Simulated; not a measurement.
# Zr2SeS2: one candidate of a structure search, part 2 of 3

The task: take a trial cell of Zr2SeS2 to zero force and stress.

DFT PBE, scalar-relativistic, plane waves, PAW. Earlier steps stand in the parts before.

**4. Coarse relaxation, continued**

The end of the coarse run is made exact in the group found at a tolerance of 0.06 Å and reduced to its primitive cell.

input.yaml

```yaml
crystal:
  lattice:
    - [4.3390318783, 0.0, 0.0]
    - [-2.1695159392, 3.7577118344, 0.0]
    - [0.0, 0.0, 6.4584833226]
  atoms:
    - { symbol: Zr, position: [0.0, 0.0, 0.7823336287] }
    - { symbol: Zr, position: [0.0, 0.0, 0.2176663713] }
    - { symbol: Se, position: [0.6666666667, 0.3333333333, 0.0] }
    - { symbol: S, position: [0.6666666667, 0.3333333333, 0.5] }
    - { symbol: S, position: [0.3333333333, 0.6666666667, 0.0] }
basis:
  ecutwfc: 420
kpoints:
  mp_grid: { grid: [6, 6, 4] }
hamiltonian:
  xc: pbe
scf:
  occupations: { method: gaussian, width: 0.1 }
  lower_state_search: "off"
output:
  forces: true
  stress: true
  eigenvalues: true
relax:
  adjacent_minimum: "off"
  f_tol: 0.04
  max_steps: 70
  cell: { stress_tol: 0.4 }
```

On the command line:

```
$ dft run input.yaml --threads 1 --pin off --max-ram 2560MiB --backend cpu --events-out ev --progress --plain --runs-dir out
```

Output:

```text
Warning: RAYON_NUM_THREADS=1 ignored (pool sized by the plan → 1); use --threads N
Engine: dft, x86_64-unknown-linux-gnu
Pseudopotentials: kind: paw
Pseudopotential: Zr, paw, valence charge 12, recommended cutoff 420 eV (normal), Zr.paw
Pseudopotential: Se, paw, valence charge 16, recommended cutoff 420 eV (normal), Se.paw
Pseudopotential: S, paw, valence charge 6, recommended cutoff 420 eV (normal), S.paw
Functional definition: PBE
  parameter kappa = 0.804
  parameter beta = 0.06672455060314922
  exchange = pbe_x(kappa = kappa, mu = beta*pi^2/3)
  correlation = pbe_c(beta = beta)
Crystal: 5 atoms, lattice volume = 105.304 Å³
Basis set: ecut = 420 eV, 2055 PW (Γ), exchange–correlation on 60×60×90 points (8 copies of the dense FFT grid, shifted against one another)
Bands: 32, of which v1, the nominal top of the filled ones, is band 26 counted from 1 (25 counted from 0)
Symmetry: 12 space group operations
Space group: P-6m2 (ITA 187), of the structure as read, at distance tolerance 4.7e-5 Å
k-points: 21 of 144 (time reversal used)
Non-local potential: Zr, projectors of the file, l = 0: 3, l = 1: 2, l = 2: 2, l = 3: 2
Non-local potential: Se, projectors of the file, l = 0: 2, l = 1: 2, l = 2: 3, l = 3: 1
Non-local potential: S, projectors of the file, l = 0: 2, l = 1: 2, l = 2: 2
PAW form: soft (Blöchl's): semilocal exchange-correlation on the pseudo side does not see the compensation charge
PAW one-centre angular grid: Zr, 590 points (default); XC on 64 Gauss nodes
PAW one-centre angular grid: Se, 590 points (default); XC on 64 Gauss nodes
PAW one-centre angular grid: S, 110 points (default); XC on 64 Gauss nodes
Initial density: superposition of atomic densities (neutral atoms: chi_scale 0, normalization atom), corrected by the library's trained network
Initial wavefunctions: pseudopotential atomic-orbital guess
Functional: x = pbe(κ = 0.804, μ = 0.2195149727645171), c = pbe(β = 0.06672455060314922)
SCF iter   1: F=—  HF=-15643.398469 eV  |F-HF|=—  |Δ(HF+E_count)|=         —  Δρ=8.07e-3  dr2=1.23e-1  ethr=1.77e-3  ⟨swp⟩=5.2  Hψ=2664  notcnv=0
preconditioner: auto → LDOS  [metal: Δε(μ)=0.050 eV  Ē_g=7.527 eV  σ=0.100 eV  W_gap=0.27  n_scr=22 (ndim 8)  ℏωp=18.5 eV  f_vac=0.019  D(μ)=4.08/eV (n_scr^D=34)  β→1.0]
SCF iter   2: F=—  HF=-15643.380724 eV  |F-HF|=—  |Δ(HF+E_count)|=   1.77e-2  Δρ=4.73e-3  dr2=3.94e-2  ethr=2.36e-4  ⟨swp⟩=2.1  Hψ=1188  notcnv=0  defer=19
SCF iter   3: F=—  HF=-15643.371341 eV  |F-HF|=—  |Δ(HF+E_count)|=   9.38e-3  Δρ=9.15e-4  dr2=2.21e-3  ethr=7.57e-5  ⟨swp⟩=2.0  Hψ=919  notcnv=0  defer=19
SCF iter   4: F=—  HF=-15643.371014 eV  |F-HF|=—  |Δ(HF+E_count)|=   3.27e-4  Δρ=2.12e-4  dr2=7.24e-5  ethr=4.25e-6  ⟨swp⟩=2.0  Hψ=837  notcnv=0  defer=19
SCF iter   5: F=—  HF=-15643.370928 eV  |F-HF|=—  |Δ(HF+E_count)|=   8.61e-5  Δρ=4.33e-5  dr2=3.12e-6  ethr=1.39e-7  ⟨swp⟩=2.4  Hψ=1148  notcnv=0  defer=4
SCF iter   6: F=—  HF=-15643.370928 eV  |F-HF|=—  |Δ(HF+E_count)|=   2.44e-7  Δρ=1.55e-5  dr2=5.17e-7  ethr=6.01e-9  ⟨swp⟩=2.0  Hψ=1162  notcnv=0  defer=4
SCF iter   7: F=-15643.370928 eV  HF=-15643.370928 eV  |F-HF|=5.64e-9  |Δ(HF+E_count)|=   1.77e-7  Δρ=5.83e-6  dr2=2.95e-8  ethr=1.92e-10  ⟨swp⟩=8.0  Hψ=2759  notcnv=0
SCF 1 converged in 7 iterations: F = -15643.370928 eV  dr2 = 2.95e-8
relax step   1: F+E_penalty+E_count = -15643.37092766 eV  Δ(F+E_penalty+E_count) = +0.000e0 eV  max|allowed force component| = 3.731e-1 eV/Å  Δτ_max = 0.0000 Å  P = -0.358 GPa  Ω = 105.304 Å³  (7 SCF iters, dr2 threshold 1.00e-7 eV, accepted)
Crystal: 5 atoms, lattice volume = 102.868 Å³
Basis set: ecut = 420 eV, 2019 PW (Γ), exchange–correlation on 60×60×90 points (8 copies of the dense FFT grid, shifted against one another)
Initial density: handed on by an earlier stage of this run
Initial wavefunctions: those handed on with the density
iter 1 solved again at ethr=3.52e-4 eV; its pass at ethr=3.10e-3 eV (dr2=1.83e-1 eV) is discarded
SCF iter   1: F=—  HF=-15643.398249 eV  |F-HF|=—  |Δ(HF+E_count)|=         —  Δρ=1.15e-2  dr2=1.86e-1  ethr=3.52e-4  ⟨swp⟩=1.0  Hψ=3560  notcnv=0
preconditioner: auto → LDOS  [metal: Δε(μ)=0.033 eV  Ē_g=7.399 eV  σ=0.100 eV  W_gap=0.18  n_scr=22 (ndim 8)  ℏωp=18.7 eV  f_vac=0.013  D(μ)=5.78/eV (n_scr^D=54)  β→1.0]
SCF iter   2: F=—  HF=-15643.364658 eV  |F-HF|=—  |Δ(HF+E_count)|=   3.36e-2  Δρ=4.66e-3  dr2=2.26e-2  ethr=3.52e-4  ⟨swp⟩=2.0  Hψ=1146  notcnv=0
SCF iter   3: F=—  HF=-15643.365779 eV  |F-HF|=—  |Δ(HF+E_count)|=   1.12e-3  Δρ=1.65e-3  dr2=5.83e-3  ethr=4.34e-5  ⟨swp⟩=2.0  Hψ=1125  notcnv=0
SCF iter   4: F=—  HF=-15643.364603 eV  |F-HF|=—  |Δ(HF+E_count)|=   1.18e-3  Δρ=5.40e-4  dr2=6.80e-4  ethr=1.12e-5  ⟨swp⟩=2.1  Hψ=1010  notcnv=0
SCF iter   5: F=—  HF=-15643.364496 eV  |F-HF|=—  |Δ(HF+E_count)|=   1.07e-4  Δρ=1.51e-4  dr2=7.21e-5  ethr=1.31e-6  ⟨swp⟩=2.0  Hψ=1179  notcnv=0
SCF iter   6: F=—  HF=-15643.364427 eV  |F-HF|=—  |Δ(HF+E_count)|=   6.96e-5  Δρ=5.11e-5  dr2=4.05e-6  ethr=1.39e-7  ⟨swp⟩=2.0  Hψ=1181  notcnv=0
SCF iter   7: F=-15643.364427 eV  HF=-15643.364427 eV  |F-HF|=1.08e-7  |Δ(HF+E_count)|=   9.46e-8  Δρ=1.47e-5  dr2=2.63e-7  ethr=9.62e-10  ⟨swp⟩=6.0  Hψ=2943  notcnv=0
SCF 2 converged in 7 iterations: F = -15643.364427 eV  dr2 = 2.63e-7
relax step   2: F+E_penalty+E_count = -15643.36442657 eV  Δ(F+E_penalty+E_count) = +6.501e-3 eV  max|allowed force component| = 5.232e-1 eV/Å  Δτ_max = 0.0868 Å  P = -0.643 GPa  Ω = 102.868 Å³  energy of the carried Pulay correction = +2.416e-4 eV  (7 SCF iters, dr2 threshold 5.00e-7 eV, rejected (line search))
Crystal: 5 atoms, lattice volume = 103.919 Å³
Basis set: ecut = 420 eV, 2031 PW (Γ), exchange–correlation on 60×60×90 points (8 copies of the dense FFT grid, shifted against one another)
iter 1 solved again at ethr=1.21e-4 eV; its pass at ethr=3.10e-3 eV (dr2=6.31e-2 eV) is discarded
SCF iter   1: F=—  HF=-15643.408580 eV  |F-HF|=—  |Δ(HF+E_count)|=         —  Δρ=6.60e-3  dr2=6.24e-2  ethr=1.21e-4  ⟨swp⟩=1.2  Hψ=3350  notcnv=0
preconditioner: auto → LDOS  [metal: Δε(μ)=0.042 eV  Ē_g=7.539 eV  σ=0.100 eV  W_gap=0.23  n_scr=22 (ndim 8)  ℏωp=18.6 eV  f_vac=0.021  D(μ)=4.17/eV (n_scr^D=34)  β→1.0]
SCF iter   2: F=—  HF=-15643.399214 eV  |F-HF|=—  |Δ(HF+E_count)|=   9.37e-3  Δρ=2.62e-3  dr2=1.19e-2  ethr=1.20e-4  ⟨swp⟩=2.0  Hψ=1181  notcnv=0
SCF iter   3: F=—  HF=-15643.396600 eV  |F-HF|=—  |Δ(HF+E_count)|=   2.61e-3  Δρ=8.56e-4  dr2=1.64e-3  ethr=2.30e-5  ⟨swp⟩=2.0  Hψ=1077  notcnv=0
SCF iter   4: F=—  HF=-15643.396212 eV  |F-HF|=—  |Δ(HF+E_count)|=   3.88e-4  Δρ=2.24e-4  dr2=1.37e-4  ethr=3.16e-6  ⟨swp⟩=2.0  Hψ=1022  notcnv=0
SCF iter   5: F=—  HF=-15643.396193 eV  |F-HF|=—  |Δ(HF+E_count)|=   1.87e-5  Δρ=6.30e-5  dr2=8.32e-6  ethr=2.63e-7  ⟨swp⟩=2.9  Hψ=1152  notcnv=0
SCF iter   6: F=—  HF=-15643.396124 eV  |F-HF|=—  |Δ(HF+E_count)|=   6.85e-5  Δρ=2.27e-5  dr2=9.07e-7  ethr=1.60e-8  ⟨swp⟩=2.0  Hψ=1182  notcnv=0
SCF iter   7: F=—  HF=-15643.396124 eV  |F-HF|=—  |Δ(HF+E_count)|=   6.83e-7  Δρ=6.74e-6  dr2=3.10e-8  ethr=1.74e-9  ⟨swp⟩=2.4  Hψ=1162  notcnv=0
SCF iter   8: F=-15643.396124 eV  HF=-15643.396124 eV  |F-HF|=8.80e-10  |Δ(HF+E_count)|=   2.45e-8  Δρ=1.47e-6  dr2=2.71e-9  ethr=6.15e-12  ⟨swp⟩=4.8  Hψ=2474  notcnv=0
SCF 3 converged in 8 iterations: F = -15643.396124 eV  dr2 = 2.71e-9
relax step   3: F+E_penalty+E_count = -15643.39612372 eV  Δ(F+E_penalty+E_count) = -2.520e-2 eV  max|allowed force component| = 1.975e-2 eV/Å  Δτ_max = 0.0370 Å  P = -0.283 GPa  Ω = 103.919 Å³  energy of the carried Pulay correction = +1.367e-4 eV  (8 SCF iters, accepted)
Crystal: 5 atoms, lattice volume = 103.565 Å³
iter 1 solved again at ethr=6.30e-7 eV; its pass at ethr=3.10e-3 eV (dr2=3.27e-4 eV) is discarded
SCF iter   1: F=—  HF=-15643.396723 eV  |F-HF|=—  |Δ(HF+E_count)|=         —  Δρ=3.82e-4  dr2=3.39e-4  ethr=6.30e-7  ⟨swp⟩=2.1  Hψ=3229  notcnv=0
preconditioner: auto → LDOS  [metal: Δε(μ)=0.036 eV  Ē_g=7.518 eV  σ=0.100 eV  W_gap=0.20  n_scr=22 (ndim 8)  ℏωp=18.6 eV  f_vac=0.018  D(μ)=4.40/eV (n_scr^D=34)  β→1.0]
SCF iter   2: F=—  HF=-15643.396586 eV  |F-HF|=—  |Δ(HF+E_count)|=   1.37e-4  Δρ=2.00e-4  dr2=4.79e-5  ethr=6.30e-7  ⟨swp⟩=2.0  Hψ=896  notcnv=0
SCF iter   3: F=—  HF=-15643.396579 eV  |F-HF|=—  |Δ(HF+E_count)|=   7.58e-6  Δρ=6.47e-5  dr2=9.78e-6  ethr=9.21e-8  ⟨swp⟩=2.0  Hψ=1109  notcnv=0
SCF iter   4: F=—  HF=-15643.396577 eV  |F-HF|=—  |Δ(HF+E_count)|=   1.49e-6  Δρ=2.29e-5  dr2=1.22e-6  ethr=1.88e-8  ⟨swp⟩=2.0  Hψ=835  notcnv=0
SCF iter   5: F=-15643.396577 eV  HF=-15643.396577 eV  |F-HF|=5.89e-8  |Δ(HF+E_count)|=   2.00e-7  Δρ=5.79e-6  dr2=6.87e-8  ethr=9.62e-10  ⟨swp⟩=4.4  Hψ=2260  notcnv=0
SCF 4 converged in 5 iterations: F = -15643.396577 eV  dr2 = 6.87e-8
relax step   4: F+E_penalty+E_count = -15643.39657714 eV  Δ(F+E_penalty+E_count) = -4.534e-4 eV  max|allowed force component| = 1.934e-2 eV/Å  Δτ_max = 0.0010 Å  P = +0.020 GPa  Ω = 103.565 Å³  energy of the carried Pulay correction = +1.720e-4 eV  (5 SCF iters, dr2 threshold 5.00e-7 eV, accepted)
Initial wavefunctions: pseudopotential atomic-orbital guess (no wavefunctions were taken with the density)
iter 1 solved again at ethr=3.34e-8 eV; its pass at ethr=3.10e-3 eV (dr2=1.74e-5 eV) is discarded
SCF iter   1: F=—  HF=-15643.396484 eV  |F-HF|=—  |Δ(HF+E_count)|=         —  Δρ=2.00e-5  dr2=1.28e-7  ethr=3.34e-8  ⟨swp⟩=3.3  Hψ=4714  notcnv=0
preconditioner: auto → LDOS  [metal: Δε(μ)=0.034 eV  Ē_g=7.523 eV  σ=0.100 eV  W_gap=0.19  n_scr=22 (ndim 8)  ℏωp=18.6 eV  f_vac=0.018  D(μ)=4.41/eV (n_scr^D=34)  β→1.0]
SCF iter   2: F=—  HF=-15643.396421 eV  |F-HF|=—  |Δ(HF+E_count)|=   6.30e-5  Δρ=3.51e-6  dr2=1.79e-8  ethr=2.46e-10  ⟨swp⟩=2.0  Hψ=1144  notcnv=0
SCF iter   3: F=—  HF=-15643.396421 eV  |F-HF|=—  |Δ(HF+E_count)|=   2.59e-9  Δρ=1.83e-6  dr2=6.06e-9  ethr=6.15e-12  ⟨swp⟩=6.3  Hψ=2811  notcnv=0
SCF iter   4: F=-15643.396421 eV  HF=-15643.396421 eV  |F-HF|=2.66e-10  |Δ(HF+E_count)|=   1.59e-9  Δρ=4.98e-7  dr2=4.12e-10  ethr=6.15e-12  ⟨swp⟩=4.0  Hψ=2166  notcnv=0
SCF 5 converged in 4 iterations: F = -15643.396421 eV  dr2 = 4.12e-10
relax step   5: F+E_penalty+E_count = -15643.39642052 eV  Δ(F+E_penalty+E_count) = +1.566e-4 eV  max|allowed force component| = 1.948e-2 eV/Å  Δτ_max = 0.0000 Å  P = +0.019 GPa  Ω = 103.565 Å³  stress off target by 1.21e-1 GPa  SCF on the basis re-selected at this cell (its energy is not comparable with the rows above)  (4 SCF iters)
basis re-selected at this cell: Δ(F+E_penalty+E_count) = +1.566e-4 eV, ΔP = -0.001 GPa vs the last step (what re-selecting the basis moved, of the pressure what is left beyond the Pulay correction that the steps carried, after the strain that the cell walked since its last selection, with what the two solves' SCF thresholds leave and, on support functions, any second-order correction that the steps lacked; it is no measure of the basis error at this ecutwfc). This SCF's stress stands 1.21e-1 GPa from its target on what of the cell is left free (relax.cell.stress_tol is 4.00e-1 GPa) and its largest allowed force component is 1.95e-2 eV/Å (relax.f_tol is 4.00e-2 eV/Å): within both
SCF converged after 4 iterations
Free energy (F): -15643.396421 eV
Harris-Foulkes:  -15643.396421 eV  (|F-HF|=2.66e-10)
Internal energy: -15643.374355 eV  (E = F + TS)
E sigma→0 (E₀):  -15643.385388 eV
Entropy (-TS):   -0.022066 eV (-4.413 meV/atom)
Fermi energy:    12.125872 eV
--- Per-component energies (eV) ---
  E_band       = -557.718666
  E_kinetic    = 1000.820242
  E_local      = -4757.685251  (includes V_loc(G=0)·N_el)
  E_nonlocal   = -376.445312
  E_hartree    = 2092.796834
  E_xc         = -623.761454
  E_vxc        = -657.801221  (∫ρ·V_xc dr)
  E_paw        = -9020.280633  (= ΣΔE_a)
  E_vpaw       = 47.799925  (= ΣTr[D̂ρ^β])
  E_aug_tail   = -0.000533  (compensation charges beyond the density's cutoff)
  E_ewald      = -3958.818246
  E_smearing   = -0.022066  (= −TS)
  E_closure    = 0.000000  (closes the sum)
  Σ components = -15643.396421   (vs F -15643.396421, Δ=0.00e0)
--- Forces (eV/Å), atoms counted from 1 ---
  atom   1  Zr     0.00000000    -0.00000000    -0.01948034
  atom   2  Zr     0.00000000    -0.00000000     0.01948034
  atom   3  Se     0.00000000     0.00000000     0.00000000
  atom   4  S      0.00000000     0.00000000     0.00000000
  atom   5  S     -0.00000000     0.00000000     0.00000000
  max |Σ_I F_I| component: 3.82e-17 eV/Å
--- Stress (GPa, compression-positive) ---
       -0.031908       0.000000       0.000000
        0.000000      -0.031908       0.000000
        0.000000       0.000000       0.121149
  P = ⅓ Tr σ = 0.0191 GPa (0.191 kbar)
--- Band table (eV; the first three rows and the last of 21) ---
  k-point 0: bands = ["-37.9223", "-37.8252", "-36.8360", "-36.8360", "-36.7509", "-36.7509", "-36.7200", "-16.1971", "-16.0262", "-16.0262", "-15.9175", "-15.9175", "-15.3648", "-4.7717", "-0.9748", "1.0575", "4.6201", "4.9142", "4.9142", "8.1235", "8.1235", "9.1044", "9.1044", "9.1974", "10.0234", "11.4906", "11.4906", "11.7195", "12.9016", "13.9655", "13.9655", "14.2598"]
  k-point 1: bands = ["-37.9188", "-37.8288", "-36.8360", "-36.8360", "-36.7509", "-36.7509", "-36.7200", "-16.1508", "-16.0213", "-16.0213", "-15.9225", "-15.9225", "-15.4177", "-4.7491", "-1.0565", "1.0243", "4.9340", "4.9340", "5.0569", "8.2017", "8.2017", "8.7238", "8.8559", "8.8559", "10.3362", "11.2780", "11.8476", "11.8476", "13.2954", "13.4972", "13.4972", "14.6629"]
  k-point 2: bands = ["-37.9151", "-37.8326", "-36.8360", "-36.8360", "-36.7509", "-36.7509", "-36.7200", "-16.0967", "-16.0158", "-16.0158", "-15.9281", "-15.9281", "-15.4783", "-4.7260", "-1.1366", "0.9969", "4.9544", "4.9544", "5.6279", "8.0884", "8.3339", "8.3339", "8.5918", "8.5918", "10.4276", "11.6590", "12.1000", "12.1000", "12.7432", "13.7527", "13.7527", "13.9772"]
  k-point 20: bands = ["-37.9134", "-37.8316", "-36.8360", "-36.8352", "-36.7509", "-36.7500", "-36.7200", "-16.0752", "-16.0609", "-16.0562", "-15.9583", "-15.9534", "-15.4707", "-2.8217", "-2.6807", "-0.8756", "3.8393", "6.9065", "7.6392", "7.7458", "7.7653", "8.1112", "8.5814", "9.2521", "11.7559", "12.5543", "13.1711", "13.2644", "13.4767", "13.5770", "13.7119", "14.1216"]
--- Relaxed structure (4 steps of the walk, 3 accepted, 1 SCFs on fresh bases) ---
  F+E_penalty+E_count = -15643.39642052 eV   max|allowed force component| = 1.948e-2 eV/Å   (the final SCF, on the basis selected at the relaxed cell)
  cell:  # Å, volume = 103.5649 Å³
    - [4.342424005096002, 2.8890107404542062e-11, 0.0]
    - [-2.1712120025730206, 3.760649502402059, 0.0]
    - [0.0, 0.0, 6.341872347521615]
  atoms:
    - { symbol: Zr, position: [-3.3306690739077814e-17, -1.4802973661453345e-17, 0.7764585843734846] }
    - { symbol: Zr, position: [-3.3306690739077814e-17, -1.4802973661453345e-17, 0.22354141562651558] }
    - { symbol: Se, position: [0.6666666666666666, 0.3333333333333333, 0.0] }
    - { symbol: S, position: [0.6666666666666666, 0.3333333333333333, 0.5] }
    - { symbol: S, position: [0.3333333333333333, 0.6666666666666666, 0.0] }
```

Wall time 69 s (1 thread of Intel Xeon at 2.50GHz (Skylake/Cascade Lake), shared host); peak memory 0.41 GiB.

The steps of the relaxation:

| step | E - E(step 1) (eV/cell) | largest force component (eV/Å) | pressure (GPa) | volume (Å³) |
| --- | --- | --- | --- | --- |
| 1 | 0.0000 | 0.3731 | -0.36 | 105.30 |
| 2 | 0.0065 | 0.5232 | -0.64 | 102.87 |
| 3 | -0.0252 | 0.0197 | -0.28 | 103.92 |
| 4 | -0.0256 | 0.0193 | 0.02 | 103.56 |
| 5 | -0.0255 | 0.0195 | 0.02 | 103.56 |

Step 1 is the start. Step 5 repeats the geometry before it on a plane-wave basis chosen anew for that cell, so its energy need not be comparable with the rows above. Step 2 was tried and not accepted.

|  | before | after | change |
| --- | --- | --- | --- |
| a (Å) | 4.339 | 4.342 | +0.1 % |
| b (Å) | 4.339 | 4.342 | +0.1 % |
| c (Å) | 6.458 | 6.342 | -1.8 % |
| volume (Å³/atom) | 21.06 | 20.71 | -1.7 % |
| shortest distance (Å) | 2.505 | 2.507 | +0.1 % |
| space group (0.01 Å) | P-6m2 | P-6m2 | same |

The run keeps the 12 symmetry operations of the start, so it could not have lowered the symmetry.

**5. Spin check on a coarse mesh**

input.yaml

```yaml
crystal:
  lattice:
    - [4.3424240051, 0.0, 0.0]
    - [-2.1712120025, 3.7606495024, 0.0]
    - [0.0, 0.0, 6.3418723475]
  atoms:
    - { symbol: Zr, position: [0.0, 0.0, 0.7764585844], spin: 1.0 }
    - { symbol: Zr, position: [0.0, 0.0, 0.2235414156], spin: 1.0 }
    - { symbol: Se, position: [0.6666666667, 0.3333333333, 0.0] }
    - { symbol: S, position: [0.6666666667, 0.3333333333, 0.5] }
    - { symbol: S, position: [0.3333333333, 0.6666666667, 0.0] }
basis:
  ecutwfc: 420
kpoints:
  mp_grid: { grid: [6, 6, 4] }
hamiltonian:
  xc: pbe
scf:
  occupations: { method: gaussian, width: 0.1 }
  lower_state_search: "off"
output:
  forces: true
  stress: true
  eigenvalues: true
  populations: true
magnetization:
  spin_polarized: true
```

On the command line:

```
$ dft run input.yaml --threads 1 --pin off --max-ram 2560MiB --backend cpu --events-out ev --progress --plain --runs-dir out
```

Output, shortened:

```text
[...]
SCF converged after 16 iterations
Magnetization: 0.0000 μB (26.0000 up, 26.0000 down)
Absolute magnetization: 0.0000 μB (∫|ρ↑−ρ↓|, with the PAW one-centre terms)
Spin contamination: 0.0000 ħ² per cell (⟨S²⟩ above its minimum at these occupations)
[...]
       -0.000000      -0.031866       0.000000
        0.000000       0.000000       0.121120
  P = ⅓ Tr σ = 0.0191 GPa (0.191 kbar)
--- Band table (eV; the first three rows and the last of 42) ---
[...]
--- Löwdin populations: 5 sites ---
  site symbol       q [e]    m [muB]
     0     Zr     11.4573     0.0000
     1     Zr     11.4573     0.0000
     2     Se     15.9407    -0.0000
     3      S      6.6179    -0.0000
     4      S      6.1906    -0.0000
  spilling = 0.006466 (of n_electrons = 52.000000)
```

Wall time 49 s (1 thread of Intel Xeon at 2.50GHz (Skylake/Cascade Lake), shared host); peak memory 0.44 GiB.

By site:

| atom | Löwdin electrons |
| --- | --- |
| Zr1 | 11.46 |
| Zr2 | 11.46 |
| Se3 | 15.94 |
| S4 | 6.62 |
| S5 | 6.19 |

The Löwdin counts miss 0.34 of the 52 electrons, which the atomic orbitals do not span, so they are no charges.

The same cell is solved with trial moments on Zr. The largest site moment that stays is 0.00 μB and the cell's total 0.00 μB. The workflow keeps spin only above 0.25 μB on a site, so the next run goes without spin.

[end of part 2 of 3]
